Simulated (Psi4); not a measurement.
**C3H7Br (1-bromopropane) at B3LYP/6-31G(d) (Cartesian functions)**

What is the vertical singlet–triplet gap of C3H7Br (1-bromopropane) at B3LYP/6-31G* (Cartesian functions)? 

The calculation is run with Psi4 1.11.

## (1) The structure to begin with

C3H7Br has 11 atoms, charge 0, and is taken as a singlet. SMILES: `CCCBr`. The coordinates come from a PBE0-D4/def2-TZVP relaxation. This is one conformer, not always the lowest.

Bond lengths: C1–C2 1.517 Å, C2–C3 1.510 Å, C3–Br4 1.953 Å, C1–H5 1.092 Å, C1–H6 1.092 Å, C1–H7 1.093 Å, C2–H8 1.094 Å, C2–H9 1.098 Å, C3–H10 1.089 Å, C3–H11 1.088 Å. Some angles: C1–C2–C3 114.2°, C2–C3–Br4 112.5°, C1–C2–H8 110.4°, C1–C2–H9 109.7°, C3–C2–H8 109.3°, C3–C2–H9 106.4°, C2–C1–H5 111.0°, C2–C1–H6 110.9°, C2–C1–H7 111.1°, C2–C3–H10 112.1°.

## (2) The energy at B3LYP/6-31G(d) (Cartesian functions)

The input, c3h7br.inp:

```
memory 1.6 GB

molecule {
  C     -0.555400     1.176300     0.174600
  C     -0.232700    -0.258200     0.548300
  C      0.751200    -0.933400    -0.376500
  Br     0.042600    -1.165200    -2.181600
  H     -1.020500     1.228900    -0.811600
  H     -1.242800     1.621500     0.896400
  H      0.349400     1.789900     0.151000
  H     -1.148000    -0.854800     0.598800
  H      0.212600    -0.288200     1.551000
  H      1.664500    -0.352300    -0.499500
  H      1.004600    -1.937400    -0.042700
  symmetry c1
}

set {
  reference            rks
  puream               false
  e_convergence        1e-09
  d_convergence        1e-08
  scf_type             pk
  dft_radial_points    99
  dft_spherical_points 590
}

result, w = energy('b3lyp/6-31G*', return_wfn=True)
oeprop(w, 'DIPOLE', 'MAYER_INDICES', 'LOWDIN_CHARGES', title='B3LYP')
```

On the command line:

```console
$ psi4 c3h7br.inp c3h7br.out -n 1
```

c3h7br.out:

```text
[...]
  Running in c1 symmetry.
[...]
  Nuclear repulsion =  245.542620113147109
[...]
  Multiplicity = 1
[...]
  Nalpha       = 30
  Nbeta        = 30
[...]
    Number of basis functions: 94
[...]
   @RKS iter   1: -2691.86837729714489   -1.42862e+00   1.85820e-02 ADIIS/DIIS
[...]
   @RKS iter  12: -2692.42553217339992   -3.18323e-12   1.77210e-09 DIIS
[...]
    Orbital Energies [Eh]
    ---------------------
    Doubly Occupied:
       1A   -482.845811     2A    -62.504367     3A    -56.325382
       4A    -56.321813     5A    -56.321766     6A    -10.240769
       7A    -10.198603     8A    -10.178749     9A     -8.691512
      10A     -6.521412    11A     -6.509041    12A     -6.508870
      13A     -2.614988    14A     -2.611483    15A     -2.611348
      16A     -2.601558    17A     -2.601556    18A     -0.829101
      19A     -0.758101    20A     -0.677426    21A     -0.592245
      22A     -0.475291    23A     -0.465528    24A     -0.425680
      25A     -0.387196    26A     -0.366362    27A     -0.357499
      28A     -0.339788    29A     -0.274098    30A     -0.271949
[...]
  @RKS Final Energy: -2692.42553217339992
   => Energetics <=
    Nuclear Repulsion Energy =            245.5426201131471089
    One-Electron Energy =               -4228.5986824991005051
    Two-Electron Energy =                1379.3308959822504676
    DFT Exchange-Correlation Energy =     -88.7003657696970151
    Empirical Dispersion Energy =           0.0000000000000000
    VV10 Nonlocal Energy =                  0.0000000000000000
    Total Energy =                      -2692.4255321733999153
[...]
 Multipole Moments:
 ------------------------------------------------------------------------------------
     Multipole            Electronic (a.u.)      Nuclear  (a.u.)        Total (a.u.)
 ------------------------------------------------------------------------------------
 L = 1.  Multiply by 2.5417464519 to convert [e a0] to [Debye]
 Dipole X            :          0.7047543           -0.4860635            0.2186908
 Dipole Y            :         -9.3930790            9.5610538            0.1679747
 Dipole Z            :        -16.7363209           17.5720119            0.8356910
 Magnitude           :                                                    0.8800117
[...]
```

Wall time 23 s (1 thread of Intel Xeon Platinum 8488C (Sapphire Rapids), shared host); peak memory 0.84 GiB.

## (3) The triplet: energy and gradient at UB3LYP/6-31G(d) (Cartesian functions)

The input, calc.in:

```
memory 1600 mb

molecule {
  0 3
  C     -0.555400     1.176300     0.174600
  C     -0.232700    -0.258200     0.548300
  C      0.751200    -0.933400    -0.376500
  Br     0.042600    -1.165200    -2.181600
  H     -1.020500     1.228900    -0.811600
  H     -1.242800     1.621500     0.896400
  H      0.349400     1.789900     0.151000
  H     -1.148000    -0.854800     0.598800
  H      0.212600    -0.288200     1.551000
  H      1.664500    -0.352300    -0.499500
  H      1.004600    -1.937400    -0.042700
  symmetry c1
  no_reorient
  no_com
}

set {
  reference uks
  puream false
  e_convergence 1e-09
  d_convergence 1e-08
  scf_type pk
  dft_radial_points 99
  dft_spherical_points 590
  maxiter 200
}

e_tot, wfn = gradient("b3lyp/6-31G*", return_wfn=True)
```

On the command line:

```console
$ psi4 -i calc.in -o calc.out -n 1
```

calc.out:

```text
[...]
  Running in c1 symmetry.
[...]
  Nuclear repulsion =  245.542620113147109
[...]
  Multiplicity = 3
[...]
  Nalpha       = 31
  Nbeta        = 29
[...]
    Number of basis functions: 94
[...]
   @UKS iter   1: -2691.59145486374473   -1.15170e+00   1.87508e-02 DIIS/ADIIS
[...]
   @UKS iter  22: -2692.21027760024526   -5.91172e-12   5.90510e-09 DIIS
[...]
   @S^2 Observed:                2.003384202E+00
[...]
  @UKS Final Energy: -2692.21027760024526
   => Energetics <=
    Nuclear Repulsion Energy =            245.5426201131471089
    One-Electron Energy =               -4227.2411984886593928
    Two-Electron Energy =                1378.2057256615717051
    DFT Exchange-Correlation Energy =     -88.7174248863049826
    Empirical Dispersion Energy =           0.0000000000000000
    VV10 Nonlocal Energy =                  0.0000000000000000
    Total Energy =                      -2692.2102776002452629
[...]
 Multipole Moments:
 ------------------------------------------------------------------------------------
     Multipole            Electronic (a.u.)      Nuclear  (a.u.)        Total (a.u.)
 ------------------------------------------------------------------------------------
 L = 1.  Multiply by 2.5417464519 to convert [e a0] to [Debye]
 Dipole X            :         -1.9250655            2.0586676            0.1336021
 Dipole Y            :         75.0225835          -74.9582544            0.0643291
 Dipole Z            :        137.2682043         -136.8808001            0.3874042
 Magnitude           :                                                    0.4148129
[...]
  -Total Gradient:
     Atom            X                  Y                   Z
    ------   -----------------  -----------------  -----------------
       1        0.000449797713    -0.004154815910    -0.000516100622
       2       -0.010248597591     0.007608510089    -0.010442347871
       3       -0.028049219990    -0.025796954420    -0.104246450034
       4        0.045052330436     0.018887178293     0.120620436431
       5        0.001887118883    -0.001214848077     0.003258030337
       6        0.001892232091    -0.001858584282    -0.000900332642
       7       -0.001986515519    -0.001708681879     0.000125708059
       8        0.004790069281     0.001475585457    -0.000086049592
       9        0.005527784734    -0.003025652534    -0.005820349446
      10       -0.011492641346    -0.000314134772    -0.000188574707
      11       -0.007819718447     0.010099346248    -0.001805149545
[...]
```

Wall time 64 s (1 thread of Intel Xeon Platinum 8488C (Sapphire Rapids), shared host); peak memory 0.83 GiB.

## (4) Summary of results

Level: B3LYP/6-31G* (Cartesian functions).

```
                                        quantity           value
                           singlet: total energy  -2692.42553 Eh
                          singlet: dipole moment          2.24 D
                            singlet: HOMO energy        -7.40 eV
                            singlet: LUMO energy         0.16 eV
                          singlet: HOMO–LUMO gap         7.56 eV
                           triplet: total energy  -2692.21028 Eh
                          triplet: dipole moment          1.05 D
     triplet: HOMO energy (highest over α and β)        -1.90 eV
                                   triplet: ⟨S²⟩           2.003
               triplet: largest force on an atom      6.692 eV/Å
vertical energy of the triplet above the singlet        5.857 eV
```

**Reading.** At this shape the triplet lies 5.86 eV (565 kJ/mol) above the singlet.
